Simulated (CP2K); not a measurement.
**SiPH2SCl (SMILES Cl[SiH]1PS1) at AM1**

What is the energy difference between two shapes of SiPH2SCl at AM1? 

The calculation is run with CP2K 2026.2.

4 further runs of the same task are left out: 1 that didn't finish, 3 set aside as unsound or not needed.

## (1) The structure to begin with

The species is SiPH2SCl (6 atoms), meant as a singlet with charge 0. SMILES: `Cl[SiH]1PS1`. The shape is that of a GFN2-xTB optimisation.

Bond lengths: Cl1–Si2 2.004 Å, Si2–P3 2.230 Å, Si2–S4 2.147 Å, P3–S4 2.159 Å, Si2–H5 1.447 Å, P3–H6 1.403 Å. Angles: Cl1–Si2–P3 123.4°, Cl1–Si2–S4 117.5°, P3–Si2–S4 59.1°, Si2–P3–S4 58.6°, Si2–S4–P3 62.4°, Cl1–Si2–H5 114.3°, P3–Si2–H5 117.5°, S4–Si2–H5 112.8°, Si2–P3–H6 94.8°, S4–P3–H6 97.1°.

## (2) A single-point energy at AM1

gas.inp reads:

```
&FORCE_EVAL
  METHOD QUICKSTEP
  &DFT
    CHARGE 0
    MULTIPLICITY 1
    ! Quickstep
    &QS
      METHOD AM1
      EPS_DEFAULT 1.0E-10
      &SE
        &COULOMB
          CUTOFF [angstrom] 50
          RC_RANGE [angstrom] 0
        &END
        &EXCHANGE
          CUTOFF [angstrom] 50
          RC_RANGE [angstrom] 0
        &END
      &END
    &END
    ! isolated system
    &POISSON
      PERIODIC NONE
      POISSON_SOLVER ANALYTIC
    &END
    ! SCF settings
    &SCF
      SCF_GUESS ATOMIC
      EPS_SCF 1.0E-07
      MAX_SCF 150
      ADDED_MOS 4
      &DIAGONALIZATION
        ALGORITHM STANDARD
      &END
      &MIXING
        METHOD DIRECT_P_MIXING
        ALPHA 0.4
      &END
    &END
    ! extra output
    &PRINT
      &MOMENTS
        PERIODIC F
        REFERENCE COM
        MAX_MOMENT 1
      &END
      &MO ON
        ENERGIES T
        OCCUPATION_NUMBERS T
        NDIGITS 6
        &EACH
          QS_SCF 0
        &END
        ADD_LAST NUMERIC
      &END
      &HIRSHFELD OFF
      &END
    &END
  &END
  &SUBSYS
    ! vacuum box
    &CELL
      ABC [angstrom] 12.8 12.7 13.8
      PERIODIC NONE
    &END
    &COORD
      Cl    -1.742050     0.974420    -1.097560
      Si     0.064600     0.202220    -0.703380
      P      0.865680    -0.052660     1.361770
      S      0.134930    -1.733780     0.221720
      H      1.021650     0.345040    -1.779430
      H     -0.344810     0.264760     1.996880
    &END
    &TOPOLOGY
      &CENTER_COORDINATES
      &END
    &END
  &END
&END

&GLOBAL
  PROJECT_NAME gas
  RUN_TYPE ENERGY
  PRINT_LEVEL MEDIUM
&END
```

The run is started by

```console
$ OMP_NUM_THREADS=1 cp2k.psmp -i gas.inp > gas.out 2>&1
```

Log:

```text
CP2K| version string:                                       CP2K version 2026.2
[...]
 GLOBAL| Method name                                                        CP2K
[...]
 GLOBAL| Run type                                                         ENERGY
[...]
                             - Atoms:                                          6
[...]
                             - Spherical basis functions:                     18
[...]
 Number of electrons:                                                         24
[...]
     1 P_Mix/Diag. 0.40E+00    0.0     0.82442443       -26.8177489848 -2.68E+01
[...]
    25 DIIS/Diag.  0.31E-07    0.0     0.00000008       -29.6584561768 -5.68E-14
  *** SCF run converged in    25 steps ***
  Core-core repulsion energy [eV]:                           1128.26943263189401
  Core Hamiltonian energy [eV]:                             -1295.41494324602104
  Two-electron integral energy [eV]:                        -1279.80425001332969
  Electronic energy [eV]:                                   -1935.31706825268611
  Total energy [eV]:                                         -807.04763562079199
  Atomic reference energy [eV]:                               806.79452981964869
  Heat of formation [kcal/mol]:                                -5.83675889624335
[...]
 SE_DIPOLE| Moment [Debye]          1.13306593      -2.26126890       0.90699775
 SE_DIPOLE| Derivative [a.u.]       0.00000000       0.00000000       0.00000000
 ENERGY| Total FORCE_EVAL ( QS ) energy [hartree]            -29.658456176838005
[...]
```

Run time: 0.95 s. Hardware: 1 thread of Intel Xeon 6975P-C (Granite Rapids), shared host; peak memory 0.18 GiB.

## (3) The distorted shape, same level

calc.inp reads:

```
&GLOBAL
    PROJECT calc
    RUN_TYPE ENERGY
    PRINT_LEVEL MEDIUM
&END

&FORCE_EVAL
    METHOD QUICKSTEP
    &DFT
        CHARGE 0
        MULTIPLICITY 1
        # Quickstep
        &QS
            METHOD AM1
            EPS_DEFAULT 1.0E-10
            &SE
                &COULOMB
                    CUTOFF [angstrom] 50
                    RC_RANGE [angstrom] 0
                &END
                &EXCHANGE
                    CUTOFF [angstrom] 50
                    RC_RANGE [angstrom] 0
                &END
            &END
        &END
        &POISSON
            PERIODIC NONE
            POISSON_SOLVER ANALYTIC
        &END
        &SCF
            SCF_GUESS ATOMIC
            EPS_SCF 1.0E-07
            MAX_SCF 150
            ADDED_MOS 4
            &DIAGONALIZATION
                ALGORITHM STANDARD
            &END
            &MIXING
                METHOD DIRECT_P_MIXING
                ALPHA 0.4
            &END
        &END
        &PRINT
            &MOMENTS
                PERIODIC F
                REFERENCE COM
                MAX_MOMENT 1
            &END
            &MO ON
                ENERGIES T
                OCCUPATION_NUMBERS T
                NDIGITS 6
                &EACH
                    QS_SCF 0
                &END
                ADD_LAST NUMERIC
            &END
            &HIRSHFELD OFF
            &END
        &END
    &END
    # atoms, cell and kinds
    &SUBSYS
        &CELL
            ABC [angstrom] 12.7 12.6 13.7
            PERIODIC NONE
        &END
        &COORD
            Cl    -1.661313     0.944748    -1.140967
            Si     0.047693     0.158779    -0.647198
            P      0.849598    -0.055183     1.335168
            S      0.054359    -1.643648     0.211101
            H      1.020408     0.375889    -1.739676
            H     -0.368782     0.281480     1.992984
        &END
        &TOPOLOGY
            &CENTER_COORDINATES
            &END
        &END
    &END
&END
```

The run is started by

```console
$ OMP_NUM_THREADS=1 cp2k.psmp calc.inp > calc.out
```

Log:

```text
CP2K| version string:                                       CP2K version 2026.2
[...]
 GLOBAL| Method name                                                        CP2K
[...]
 GLOBAL| Run type                                                         ENERGY
[...]
                             - Atoms:                                          6
[...]
                             - Spherical basis functions:                     18
[...]
 Number of electrons:                                                         24
[...]
     1 P_Mix/Diag. 0.40E+00    0.0     0.80783349       -26.7585501126 -2.68E+01
[...]
    26 DIIS/Diag.  0.65E-07    0.0     0.00000008       -29.6391645406 -5.33E-14
  *** SCF run converged in    26 steps ***
  Core-core repulsion energy [eV]:                           1158.94644882250282
  Core Hamiltonian energy [eV]:                             -1296.33491917788410
  Two-electron integral energy [eV]:                        -1338.26842629249109
  Electronic energy [eV]:                                   -1965.46913232412976
  Total energy [eV]:                                         -806.52268350162683
  Atomic reference energy [eV]:                               806.79452981964869
  Heat of formation [kcal/mol]:                                 6.26892551635283
[...]
 SE_DIPOLE| Moment [Debye]          1.26689339      -2.04178108       0.73650018
 SE_DIPOLE| Derivative [a.u.]       0.00000000       0.00000000       0.00000000
 ENERGY| Total FORCE_EVAL ( QS ) energy [hartree]            -29.639164540590013
[...]
```

Wall time 1 s (1 thread of Intel Xeon 6975P-C (Granite Rapids), shared host); peak memory 0.18 GiB.

## (4) Summary of results

At AM1:

| quantity | value |
| --- | --- |
| first shape: total energy | -29.65846 Eh |
| first shape: dipole moment | 2.69 D |
| first shape: HOMO energy | -9.84 eV |
| first shape: LUMO energy | -2.44 eV |
| first shape: HOMO–LUMO gap | 7.39 eV |
| first shape: heat of formation | -5.8 kcal/mol |
| distorted shape: total energy | -29.63916 Eh |
| distorted shape: dipole moment | 2.51 D |
| distorted shape: HOMO energy | -9.98 eV |
| distorted shape: LUMO energy | -2.54 eV |
| distorted shape: HOMO–LUMO gap | 7.44 eV |
| distorted shape: heat of formation | 6.3 kcal/mol |
| energy change with the atoms displaced | 0.525 eV |

What this shows: With the atoms displaced the energy rises by 0.52 eV (50.7 kJ/mol). The first shape isn't relaxed at this level, so the change isn't measured from a minimum.
